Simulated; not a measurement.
# C: one candidate of a structure search, part 3 of 4

Aim: relax a trial structure of C and see where it ends, then test the end with a random kick.

unnamed code; DFT PBE, scalar-relativistic, plane waves, PAW. Earlier steps stand in the parts before.

## Step 5: Full relaxation

The end of the coarse run is made exact in the group found at a tolerance of 0.06 Å and reduced to its primitive cell.

input.yaml reads:

```yaml
crystal:
  lattice:
    - [3.1059511391, 0.0, 0.0]
    - [0.0, 3.1059511391, 0.0]
    - [0.0, 0.0, 2.4519877258]
  atoms:
    - { symbol: C, position: [0.3541923214, 0.0, 0.25] }
    - { symbol: C, position: [0.0, 0.6458076786, 0.5] }
    - { symbol: C, position: [0.6458076786, 0.0, 0.75] }
    - { symbol: C, position: [0.0, 0.3541923214, 0.0] }
basis:
  ecutwfc: 420
kpoints:
  mp_grid: { grid: [10, 10, 12] }
hamiltonian:
  xc: pbe
scf:
  occupations: { method: gaussian, width: 0.02 }
output:
  forces: true
  stress: true
  eigenvalues: true
relax:
  adjacent_minimum: "off"
  f_tol: 0.01
  max_steps: 80
  cell: { stress_tol: 0.05 }
```

Run with:

```console
> dft run input.yaml --threads 1 --pin off --max-ram 2560MiB --backend cpu --events-out ev --progress --plain --runs-dir out
```

What it wrote (excerpt; [...] marks lines left out):

```text
Warning: RAYON_NUM_THREADS=1 ignored (pool sized by the plan → 1); use --threads N
[...]
Pseudopotentials: kind: paw
Pseudopotential: C, paw, valence charge 4, recommended cutoff 420 eV (normal), C.paw
Functional definition: PBE
[...]
Crystal: 4 atoms, lattice volume = 23.654 Å³
Basis set: ecut = 420 eV, 473 PW (Γ), exchange–correlation on 48×48×36 points (8 copies of the dense FFT grid, shifted against one another)
[...]
  cell:  # Å, volume = 23.6559 Å³
    - [3.106238832921218, 0.0, 0.0]
    - [0.0, 3.106238832921218, -1.0419237376914036e-34]
    - [0.0, -8.225448829112201e-35, 2.451710353673409]
  atoms:
    - { symbol: C, position: [0.35419385312636487, 0.0, 0.25000000000000006] }
    - { symbol: C, position: [-6.817822539050862e-23, 0.6458061468736355, 0.5000000000000001] }
    - { symbol: C, position: [0.6458061468736355, -2.6727647100921956e-51, 0.7500000000000001] }
    - { symbol: C, position: [-6.817822539050862e-23, 0.35419385312636487, -6.13637969399548e-36] }
```

It took 17 s on 1 thread of Arm Neoverse V1, shared host; peak memory 0.33 GiB.

Step by step:

```csv
step,energy from step 1 (eV/cell),largest force component (eV/Å),pressure (GPa),volume (Å³)
1,0.0000,0.0054,0.02,23.65
2,0.0000,0.0060,0.01,23.66
3,0.0000,0.0061,0.01,23.66
```

Step 1 is the start. Step 3 repeats the geometry before it on a plane-wave basis chosen anew for that cell, so its energy need not be comparable with the rows above.

|  | before | after | change |
| --- | --- | --- | --- |
| a (Å) | 3.106 | 3.106 | 0.0 % |
| b (Å) | 3.106 | 3.106 | 0.0 % |
| c (Å) | 2.452 | 2.452 | 0.0 % |
| volume (Å³/atom) | 5.91 | 5.91 | 0.0 % |
| shortest distance (Å) | 1.524 | 1.524 | 0.0 % |
| space group (0.01 Å) | P4_322 | P4_322 | same |

The run keeps the 8 symmetry operations of the start, so it could not have lowered the symmetry.

## Step 6: Changing settings: ecutrho_ratio 6, pseudopotentials.kind paw, pseudopotentials.source jth

Changes to input.yaml since step 5:

```diff
@@ -12,2 +12,3 @@
   ecutwfc: 420
+  ecutrho_ratio: 6
 kpoints:
@@ -16,2 +17,3 @@
   xc: pbe
+  pseudopotentials: { kind: paw, source: jth }
 scf:
@@ -20,4 +22,4 @@
   forces: true
+  eigenvalues: true
   stress: true
-  eigenvalues: true
 relax:
```

Run with:

```console
> dft run input.yaml --threads 1 --pin off --max-ram 2560MiB --backend cpu --events-out ev --progress --plain --runs-dir out
```

What it wrote:

```text
Warning: basis.ecutwfc = 420 eV is below the records' recommended 780 eV, and the density's cutoff is lower with it unless basis.ecutrho_ratio is high enough to keep the records' density cutoff: compare with a run at a higher cutoff
Warning: basis.ecutrho_ratio = 6 (ecutrho = 2520 eV) is below the records' recommended 6240 eV
Warning: <dir> the checks of this C dataset prove no rule for summing its radial tables, as where they were carried onto another mesh than they were made on, and Gregory's rule is taken, under which a leading mesh point left out moves its sums only by what lay on the interval it spanned. That does not make them correct, and they differ from Quantum ESPRESSO's on this file; a re-export a fraction of a mesh step off can move them. hamiltonian.pseudopotentials.radial_quadrature: simpson_from_first_knot sums it by `pw.x`'s rule; on a PAW file no value gives `pw.x`'s numbers. What more to know: hamiltonian.pseudopotentials.radial_quadrature, in the input reference
Warning: RAYON_NUM_THREADS=1 ignored (pool sized by the plan → 1); use --threads N
[... 2 set-up lines as earlier in the session ...]
Pseudopotential: C, paw, valence charge 4, recommended cutoff 780 eV (normal), C.paw
[... 5 set-up lines as earlier in the session ...]
Crystal: 4 atoms, lattice volume = 23.654 Å³
Basis set: ecut = 420 eV, 473 PW (Γ), exchange–correlation on 54×54×48 points (8 copies of the dense FFT grid, shifted against one another)
Bands: 12, of which v1, the nominal top of the filled ones, is band 8 counted from 1 (7 counted from 0)
Symmetry: 8 space group operations
Space group: P4322 (ITA 95), of the structure as read, at distance tolerance 2.9e-5 Å
k-points: 147 of 1200 (time reversal used)
Non-local potential: C, projectors of the file, l = 0: 2, l = 1: 2
[... 1 set-up line as earlier in the session ...]
PAW one-centre angular grid: C, 110 points (default); XC on 81 of its mesh's 739 points in the sphere
Initial density: superposition of atomic densities (chi_scale 0.1, normalization cell)
[... 2 set-up lines as earlier in the session ...]
SCF iter   1: F=—  HF=-999.588952 eV  |F-HF|=—  |Δ(HF+E_count)|=         —  Δρ=1.20e-1  dr2=2.29e0  ethr=3.10e-3  ⟨swp⟩=6.5  Hψ=13950  notcnv=0
preconditioner: auto → none  [insulator: Δε(μ)=1.449 eV  Ē_g=14.947 eV  σ=0.020 eV  W_gap=1.00  n_scr=4 (ndim 8)  ℏωp=30.5 eV  f_vac=0.000  D(μ)=0.00/eV (n_scr^D=0)  ε∞_Penn≈5.2]
SCF iter   2: F=—  HF=-998.900050 eV  |F-HF|=—  |Δ(HF+E_count)|=   6.89e-1  Δρ=4.90e-2  dr2=3.18e-1  ethr=3.10e-3  ⟨swp⟩=2.2  Hψ=4588  notcnv=0
SCF iter   3: F=—  HF=-998.836154 eV  |F-HF|=—  |Δ(HF+E_count)|=   6.39e-2  Δρ=5.95e-3  dr2=2.83e-3  ethr=1.99e-3  ⟨swp⟩=3.0  Hψ=3525  notcnv=0
SCF iter   4: F=—  HF=-998.836775 eV  |F-HF|=—  |Δ(HF+E_count)|=   6.21e-4  Δρ=3.39e-4  dr2=3.35e-5  ethr=1.77e-5  ⟨swp⟩=2.2  Hψ=2461  notcnv=0
SCF iter   5: F=—  HF=-998.839836 eV  |F-HF|=—  |Δ(HF+E_count)|=   3.06e-3  Δρ=1.27e-4  dr2=1.07e-6  ethr=2.09e-7  ⟨swp⟩=2.0  Hψ=2925  notcnv=0
SCF iter   6: F=-998.839836 eV  HF=-998.839836 eV  |F-HF|=7.23e-8  |Δ(HF+E_count)|=   2.85e-7  Δρ=3.86e-5  dr2=7.40e-8  ethr=6.25e-10  ⟨swp⟩=6.9  Hψ=9776  notcnv=0
SCF 1 converged in 6 iterations: F = -998.839836 eV  dr2 = 7.40e-8
relax step   1: F+E_penalty+E_count = -998.83983643 eV  Δ(F+E_penalty+E_count) = +0.000e0 eV  max|allowed force component| = 5.973e-3 eV/Å  Δτ_max = 0.0000 Å  P = -0.476 GPa  Ω = 23.654 Å³  (6 SCF iters, dr2 threshold 1.00e-7 eV, accepted)
Crystal: 4 atoms, lattice volume = 23.638 Å³
[... 2 set-up lines as earlier in the session ...]
iter 1 solved again at ethr=3.56e-8 eV; its pass at ethr=3.10e-3 eV (dr2=5.70e-6 eV) is discarded
SCF iter   1: F=—  HF=-998.836989 eV  |F-HF|=—  |Δ(HF+E_count)|=         —  Δρ=1.68e-4  dr2=5.50e-6  ethr=3.56e-8  ⟨swp⟩=1.1  Hψ=13311  notcnv=0
preconditioner: auto → none  [insulator: Δε(μ)=1.048 eV  Ē_g=14.887 eV  σ=0.020 eV  W_gap=1.00  n_scr=4 (ndim 8)  ℏωp=30.6 eV  f_vac=0.000  D(μ)=0.00/eV (n_scr^D=0)  ε∞_Penn≈5.2]
SCF iter   2: F=—  HF=-998.840047 eV  |F-HF|=—  |Δ(HF+E_count)|=   3.06e-3  Δρ=8.93e-5  dr2=1.15e-6  ethr=3.44e-8  ⟨swp⟩=2.1  Hψ=2952  notcnv=0
SCF iter   3: F=-998.840047 eV  HF=-998.840047 eV  |F-HF|=1.18e-8  |Δ(HF+E_count)|=   2.50e-7  Δρ=1.58e-5  dr2=4.87e-8  ethr=2.50e-9  ⟨swp⟩=6.0  Hψ=8901  notcnv=0
SCF 2 converged in 3 iterations: F = -998.840047 eV  dr2 = 4.87e-8
relax step   2: F+E_penalty+E_count = -998.84004712 eV  Δ(F+E_penalty+E_count) = -2.107e-4 eV  max|allowed force component| = 4.392e-3 eV/Å  Δτ_max = 0.0000 Å  P = -0.184 GPa  Ω = 23.638 Å³  energy of the carried Pulay correction = +1.751e-4 eV  (3 SCF iters, dr2 threshold 4.00e-7 eV, accepted)
Crystal: 4 atoms, lattice volume = 23.626 Å³
iter 1 solved again at ethr=2.02e-8 eV; its pass at ethr=3.10e-3 eV (dr2=3.23e-6 eV) is discarded
SCF iter   1: F=—  HF=-998.837119 eV  |F-HF|=—  |Δ(HF+E_count)|=         —  Δρ=1.44e-4  dr2=3.41e-6  ethr=2.02e-8  ⟨swp⟩=2.4  Hψ=14267  notcnv=0
preconditioner: auto → none  [insulator: Δε(μ)=1.047 eV  Ē_g=14.893 eV  σ=0.020 eV  W_gap=1.00  n_scr=4 (ndim 8)  ℏωp=30.6 eV  f_vac=0.000  D(μ)=0.00/eV (n_scr^D=0)  ε∞_Penn≈5.2]
SCF iter   2: F=—  HF=-998.840185 eV  |F-HF|=—  |Δ(HF+E_count)|=   3.07e-3  Δρ=6.91e-5  dr2=6.93e-7  ethr=2.02e-8  ⟨swp⟩=2.8  Hψ=3346  notcnv=0
SCF iter   3: F=-998.840184 eV  HF=-998.840184 eV  |F-HF|=3.33e-10  |Δ(HF+E_count)|=   1.67e-7  Δρ=2.54e-5  dr2=6.13e-8  ethr=6.25e-10  ⟨swp⟩=3.3  Hψ=7598  notcnv=0
SCF 3 converged in 3 iterations: F = -998.840184 eV  dr2 = 6.13e-8
relax step   3: F+E_penalty+E_count = -998.84018441 eV  Δ(F+E_penalty+E_count) = -1.373e-4 eV  max|allowed force component| = 2.635e-4 eV/Å  Δτ_max = 0.0001 Å  P = +0.011 GPa  Ω = 23.626 Å³  energy of the carried Pulay correction = +3.061e-4 eV  (3 SCF iters, dr2 threshold 1.00e-7 eV, accepted)
Initial wavefunctions: pseudopotential atomic-orbital guess (no wavefunctions were taken with the density)
iter 1 solved again at ethr=3.61e-8 eV; its pass at ethr=3.10e-3 eV (dr2=5.78e-6 eV) is discarded
SCF iter   1: F=—  HF=-998.836738 eV  |F-HF|=—  |Δ(HF+E_count)|=         —  Δρ=7.31e-5  dr2=5.19e-7  ethr=3.61e-8  ⟨swp⟩=3.9  Hψ=19980  notcnv=0
SCF iter   2: F=—  HF=-998.839805 eV  |F-HF|=—  |Δ(HF+E_count)|=   3.07e-3  Δρ=6.16e-5  dr2=3.97e-7  ethr=3.24e-9  ⟨swp⟩=3.1  Hψ=3908  notcnv=0
SCF iter   3: F=—  HF=-998.839805 eV  |F-HF|=—  |Δ(HF+E_count)|=   7.41e-8  Δρ=4.24e-5  dr2=1.54e-7  ethr=2.48e-9  ⟨swp⟩=1.0  Hψ=1764  notcnv=0
SCF iter   4: F=—  HF=-998.839805 eV  |F-HF|=—  |Δ(HF+E_count)|=   2.26e-8  Δρ=4.62e-6  dr2=1.18e-9  ethr=9.63e-10  ⟨swp⟩=2.4  Hψ=2992  notcnv=0
SCF iter   5: F=—  HF=-998.839805 eV  |F-HF|=—  |Δ(HF+E_count)|=  8.38e-10  Δρ=3.61e-6  dr2=1.08e-9  ethr=7.36e-12  ⟨swp⟩=2.2  Hψ=2903  notcnv=0
SCF iter   6: F=—  HF=-998.839805 eV  |F-HF|=—  |Δ(HF+E_count)|=  1.19e-10  Δρ=2.12e-6  dr2=3.86e-10  ethr=6.76e-12  ⟨swp⟩=1.0  Hψ=1764  notcnv=0
SCF iter   7: F=—  HF=-998.839805 eV  |F-HF|=—  |Δ(HF+E_count)|=  4.70e-11  Δρ=1.27e-6  dr2=1.38e-10  ethr=2.41e-12  ⟨swp⟩=1.0  Hψ=1764  notcnv=0
SCF iter   8: F=-998.839805 eV  HF=-998.839805 eV  |F-HF|=5.46e-12  |Δ(HF+E_count)|=  2.06e-11  Δρ=4.72e-7  dr2=1.78e-11  ethr=1.00e-12  ⟨swp⟩=3.7  Hψ=6892  notcnv=0
SCF 4 converged in 8 iterations: F = -998.839805 eV  dr2 = 1.78e-11
relax step   4: F+E_penalty+E_count = -998.83980460 eV  Δ(F+E_penalty+E_count) = +3.798e-4 eV  max|allowed force component| = 2.240e-4 eV/Å  Δτ_max = 0.0000 Å  P = -0.010 GPa  Ω = 23.626 Å³  stress off target by 6.24e-2 GPa  SCF on the basis re-selected at this cell (its energy is not comparable with the rows above)  (8 SCF iters)
basis re-selected at this cell: Δ(F+E_penalty+E_count) = +3.798e-4 eV, ΔP = -0.021 GPa vs the last step (what re-selecting the basis moved, of the pressure what is left beyond the Pulay correction that the steps carried, after the strain that the cell walked since its last selection, with what the two solves' SCF thresholds leave and, on support functions, any second-order correction that the steps lacked; it is no measure of the basis error at this ecutwfc). This SCF's stress stands 6.24e-2 GPa from its target on what of the cell is left free (relax.cell.stress_tol is 5.00e-2 GPa) and its largest allowed force component is 2.24e-4 eV/Å (relax.f_tol is 1.00e-2 eV/Å): not within both, so this SCF does not close the relaxation
iter 1 solved again at ethr=3.62e-9 eV; its pass at ethr=3.10e-3 eV (dr2=5.80e-7 eV) is discarded
SCF iter   1: F=—  HF=-998.836747 eV  |F-HF|=—  |Δ(HF+E_count)|=         —  Δρ=8.63e-5  dr2=6.44e-7  ethr=3.62e-9  ⟨swp⟩=2.7  Hψ=14584  notcnv=0
SCF iter   2: F=—  HF=-998.839808 eV  |F-HF|=—  |Δ(HF+E_count)|=   3.06e-3  Δρ=5.41e-5  dr2=3.57e-7  ethr=3.62e-9  ⟨swp⟩=3.2  Hψ=3918  notcnv=0
SCF iter   3: F=—  HF=-998.839808 eV  |F-HF|=—  |Δ(HF+E_count)|=   8.08e-8  Δρ=3.48e-5  dr2=1.21e-7  ethr=2.23e-9  ⟨swp⟩=1.0  Hψ=1764  notcnv=0
SCF iter   4: F=—  HF=-998.839808 eV  |F-HF|=—  |Δ(HF+E_count)|=   2.73e-8  Δρ=1.30e-5  dr2=1.27e-8  ethr=7.56e-10  ⟨swp⟩=2.0  Hψ=2870  notcnv=0
SCF iter   5: F=-998.839808 eV  HF=-998.839808 eV  |F-HF|=1.35e-9  |Δ(HF+E_count)|=  8.80e-10  Δρ=6.32e-6  dr2=3.55e-9  ethr=6.08e-11  ⟨swp⟩=4.0  Hψ=5875  notcnv=0
SCF 5 converged in 5 iterations: F = -998.839808 eV  dr2 = 3.55e-9
relax step   5: F+E_penalty+E_count = -998.83980789 eV  Δ(F+E_penalty+E_count) = -3.292e-6 eV  max|allowed force component| = 3.955e-4 eV/Å  Δτ_max = 0.0000 Å  P = +0.005 GPa  Ω = 23.626 Å³  energy of the carried Pulay correction = +3.059e-6 eV  (5 SCF iters, dr2 threshold 9.73e-9 eV, accepted)
iter 1 solved again at ethr=3.78e-8 eV; its pass at ethr=3.10e-3 eV (dr2=6.06e-6 eV) is discarded
SCF iter   1: F=—  HF=-998.836739 eV  |F-HF|=—  |Δ(HF+E_count)|=         —  Δρ=8.31e-5  dr2=5.72e-7  ethr=3.78e-8  ⟨swp⟩=3.9  Hψ=19980  notcnv=0
SCF iter   2: F=—  HF=-998.839801 eV  |F-HF|=—  |Δ(HF+E_count)|=   3.06e-3  Δρ=5.44e-5  dr2=3.54e-7  ethr=3.57e-9  ⟨swp⟩=3.2  Hψ=3913  notcnv=0
SCF iter   3: F=—  HF=-998.839801 eV  |F-HF|=—  |Δ(HF+E_count)|=   7.73e-8  Δρ=3.54e-5  dr2=1.24e-7  ethr=2.21e-9  ⟨swp⟩=1.0  Hψ=1764  notcnv=0
SCF iter   4: F=—  HF=-998.839801 eV  |F-HF|=—  |Δ(HF+E_count)|=   2.21e-8  Δρ=2.22e-5  dr2=4.14e-8  ethr=7.73e-10  ⟨swp⟩=1.0  Hψ=1782  notcnv=0
SCF iter   5: F=—  HF=-998.839801 eV  |F-HF|=—  |Δ(HF+E_count)|=   1.91e-9  Δρ=1.80e-5  dr2=2.68e-8  ethr=2.59e-10  ⟨swp⟩=1.0  Hψ=1764  notcnv=0
SCF iter   6: F=—  HF=-998.839801 eV  |F-HF|=—  |Δ(HF+E_count)|=   1.85e-9  Δρ=1.26e-5  dr2=1.36e-8  ethr=1.68e-10  ⟨swp⟩=1.0  Hψ=1764  notcnv=0
SCF iter   7: F=—  HF=-998.839801 eV  |F-HF|=—  |Δ(HF+E_count)|=   1.81e-9  Δρ=6.26e-6  dr2=3.34e-9  ethr=8.52e-11  ⟨swp⟩=1.0  Hψ=1764  notcnv=0
SCF iter   8: F=—  HF=-998.839801 eV  |F-HF|=—  |Δ(HF+E_count)|=  4.16e-10  Δρ=2.63e-6  dr2=5.50e-10  ethr=2.09e-11  ⟨swp⟩=1.8  Hψ=2548  notcnv=0
SCF iter   9: F=—  HF=-998.839801 eV  |F-HF|=—  |Δ(HF+E_count)|=  3.14e-11  Δρ=1.85e-6  dr2=2.84e-10  ethr=3.43e-12  ⟨swp⟩=1.0  Hψ=1764  notcnv=0
SCF iter  10: F=-998.839801 eV  HF=-998.839801 eV  |F-HF|=3.41e-13  |Δ(HF+E_count)|=  4.82e-11  Δρ=2.64e-8  dr2=2.16e-13  ethr=1.00e-12  ⟨swp⟩=3.1  Hψ=7550  notcnv=0
SCF 6 converged in 10 iterations: F = -998.839801 eV  dr2 = 2.16e-13
relax step   6: F+E_penalty+E_count = -998.83980078 eV  Δ(F+E_penalty+E_count) = +7.110e-6 eV  max|allowed force component| = 4.155e-4 eV/Å  Δτ_max = 0.0000 Å  P = +0.005 GPa  Ω = 23.626 Å³  stress off target by 1.94e-2 GPa  SCF on the basis re-selected at this cell (its energy is not comparable with the rows above)  (10 SCF iters)
basis re-selected at this cell: Δ(F+E_penalty+E_count) = +7.110e-6 eV, ΔP = +0.000 GPa vs the last step (what re-selecting the basis moved, of the pressure what is left beyond the Pulay correction that the steps carried, after the strain that the cell walked since its last selection, with what the two solves' SCF thresholds leave and, on support functions, any second-order correction that the steps lacked; it is no measure of the basis error at this ecutwfc). This SCF's stress stands 1.94e-2 GPa from its target on what of the cell is left free (relax.cell.stress_tol is 5.00e-2 GPa) and its largest allowed force component is 4.16e-4 eV/Å (relax.f_tol is 1.00e-2 eV/Å): within both
SCF converged after 10 iterations
Free energy (F): -998.839801 eV
Harris-Foulkes:  -998.839801 eV  (|F-HF|=3.41e-13)
Internal energy: -998.839801 eV  (E = F + TS)
E sigma→0 (E₀):  -998.839801 eV
Fermi energy:    14.224588 eV
--- Per-component energies (eV) ---
  E_band       = 66.177893
  E_kinetic    = 368.702239
  E_local      = -210.294789  (includes V_loc(G=0)·N_el)
  E_nonlocal   = 60.610951
  E_hartree    = 54.717607
  E_xc         = -234.445484
  E_vxc        = -242.966736  (∫ρ·V_xc dr)
  E_paw        = -353.049997  (= ΣΔE_a)
  E_vpaw       = -19.308908  (= ΣTr[D̂ρ^β])
  E_aug_tail   = -0.000076  (compensation charges beyond the density's cutoff)
  E_ewald      = -685.080252
  E_smearing   = -0.000000  (= −TS)
  E_closure    = -0.000000  (closes the sum)
  Σ components = -998.839801   (vs F -998.839801, Δ=0.00e0)
--- Forces (eV/Å), atoms counted from 1 ---
  atom   1  C      0.00041552    -0.00000000     0.00000000
  atom   2  C      0.00000000    -0.00041552     0.00000000
  atom   3  C     -0.00041552    -0.00000000     0.00000000
  atom   4  C     -0.00000000     0.00041552     0.00000000
  max |Σ_I F_I| component: 4.30e-16 eV/Å
--- Stress (GPa, compression-positive) ---
       -0.002431      -0.000000       0.000000
       -0.000000      -0.002431       0.000000
        0.000000       0.000000       0.019443
  P = ⅓ Tr σ = 0.0049 GPa (0.049 kbar)
--- Band table (eV; the first three rows and the last of 147) ---
  k-point 0: bands = ["-8.4997", "0.7397", "3.5433", "3.5433", "6.8469", "9.2189", "9.2189", "13.1961", "17.1947", "17.1947", "20.9023", "22.2833"]
  k-point 1: bands = ["-8.3626", "0.8453", "3.4651", "3.7351", "6.9495", "7.5065", "10.1998", "13.0899", "16.9305", "17.6138", "20.0316", "22.2065"]
  k-point 2: bands = ["-7.9516", "1.1611", "3.1218", "4.1103", "5.9675", "7.2379", "10.0539", "12.7265", "16.7461", "18.0989", "18.4811", "21.9963"]
  k-point 146: bands = ["0.6271", "0.6271", "0.9055", "0.9055", "2.2441", "2.2441", "7.9593", "7.9593", "20.6372", "20.6372", "20.7772", "20.7772"]
--- Relaxed structure (4 steps of the walk, 4 accepted, 2 SCFs on fresh bases) ---
  F+E_penalty+E_count = -998.83980078 eV   max|allowed force component| = 4.155e-4 eV/Å   (the final SCF, on the basis selected at the relaxed cell)
  cell:  # Å, volume = 23.6255 Å³
    - [3.1047973865555996, -3.2560116802856364e-36, 0.0]
    - [3.2560116802856364e-36, 3.1047973865555996, -1.9796551016136668e-33]
    - [0.0, -1.5628352775313185e-33, 2.4508399116789925]
  atoms:
    - { symbol: C, position: [0.35420374645267977, -6.817822539054349e-23, 0.24999999999999997] }
    - { symbol: C, position: [6.136040285148915e-22, 0.6457962535473204, 0.49999999999999994] }
    - { symbol: C, position: [0.6457962535473204, -6.817822539054348e-23, 0.75] }
    - { symbol: C, position: [6.136040285149147e-22, 0.35420374645267977, 2.3318242837182878e-35] }
```

Wall time 33 s (1 thread of Arm Neoverse V1, shared host); peak memory 0.32 GiB.

| run | ending | energy change | pressure (GPa) | gap (eV) | force (eV/Å) | cycles | time |
| --- | --- | --- | --- | --- | --- | --- | --- |
| step 5 | converged | - | 0.0 | 1.06 | 0.01 | - | 17 s |
| variant | converged | not comparable | 0.0 | 1.05 | 0.00 | - | 33 s |

Total energies don't compare across a change of potentials. The cutoff is far under what these potentials recommend, so these values carry a basis error that can be large. Cost: 33 s against 17 s.

## Step 7: Reference for the kick test

input.yaml reads:

```yaml
crystal:
  lattice:
    - [3.1062388329, 0.0, 0.0]
    - [0.0, 3.1062388329, 0.0]
    - [0.0, 0.0, 4.9034207073]
  atoms:
    - { symbol: C, position: [0.3541938531, 1.0, 0.125] }
    - { symbol: C, position: [0.3541938531, 0.0, 0.625] }
    - { symbol: C, position: [0.0, 0.6458061469, 0.25] }
    - { symbol: C, position: [0.0, 0.6458061469, 0.75] }
    - { symbol: C, position: [0.6458061469, 0.0, 0.375] }
    - { symbol: C, position: [0.6458061469, 0.0, 0.875] }
    - { symbol: C, position: [0.0, 0.3541938531, 0.5] }
    - { symbol: C, position: [0.0, 0.3541938531, 0.0] }
basis:
  ecutwfc: 420
kpoints:
  mp_grid: { grid: [4, 4, 4] }
hamiltonian:
  xc: pbe
scf:
  occupations: { method: gaussian, width: 0.1 }
  lower_state_search: "off"
output:
  forces: true
  stress: true
  eigenvalues: true
```

Run with:

```console
> dft run input.yaml --threads 1 --pin off --max-ram 2560MiB --backend cpu --events-out ev --progress --plain --runs-dir out
```

What it wrote (excerpt; [...] marks lines left out):

```text
[...]
SCF converged after 6 iterations
Free energy (F): -1997.659375 eV
[...]
E sigma→0 (E₀):  -1997.659375 eV
Fermi energy:    14.221562 eV
[...]
--- Forces (eV/Å), atoms counted from 1 ---
  atom   1  C     -0.04357068     0.00000000    -0.00000000
  atom   2  C     -0.04357068     0.00000000    -0.00000000
  atom   3  C      0.00000000     0.04357068    -0.00000000
[...]
  atom   6  C      0.04357068    -0.00000000     0.00000000
  atom   7  C      0.00000000    -0.04357068     0.00000000
  atom   8  C      0.00000000    -0.04357068     0.00000000
[...]
--- Stress (GPa, compression-positive) ---
       -0.099410       0.000000       0.000000
        0.000000      -0.099410      -0.000000
        0.000000       0.000000       0.477169
  P = ⅓ Tr σ = 0.0928 GPa (0.928 kbar)
--- Band table (eV; the first three rows and the last of 18) ---
[... band rows left out ...]
[...]
```

Run time: 2 s. Hardware: 1 thread of Arm Neoverse V1, shared host; peak memory 0.28 GiB.

The cell holds 8 atoms, 2 times the relaxed one.

(Part 3 of 4 ends here.)
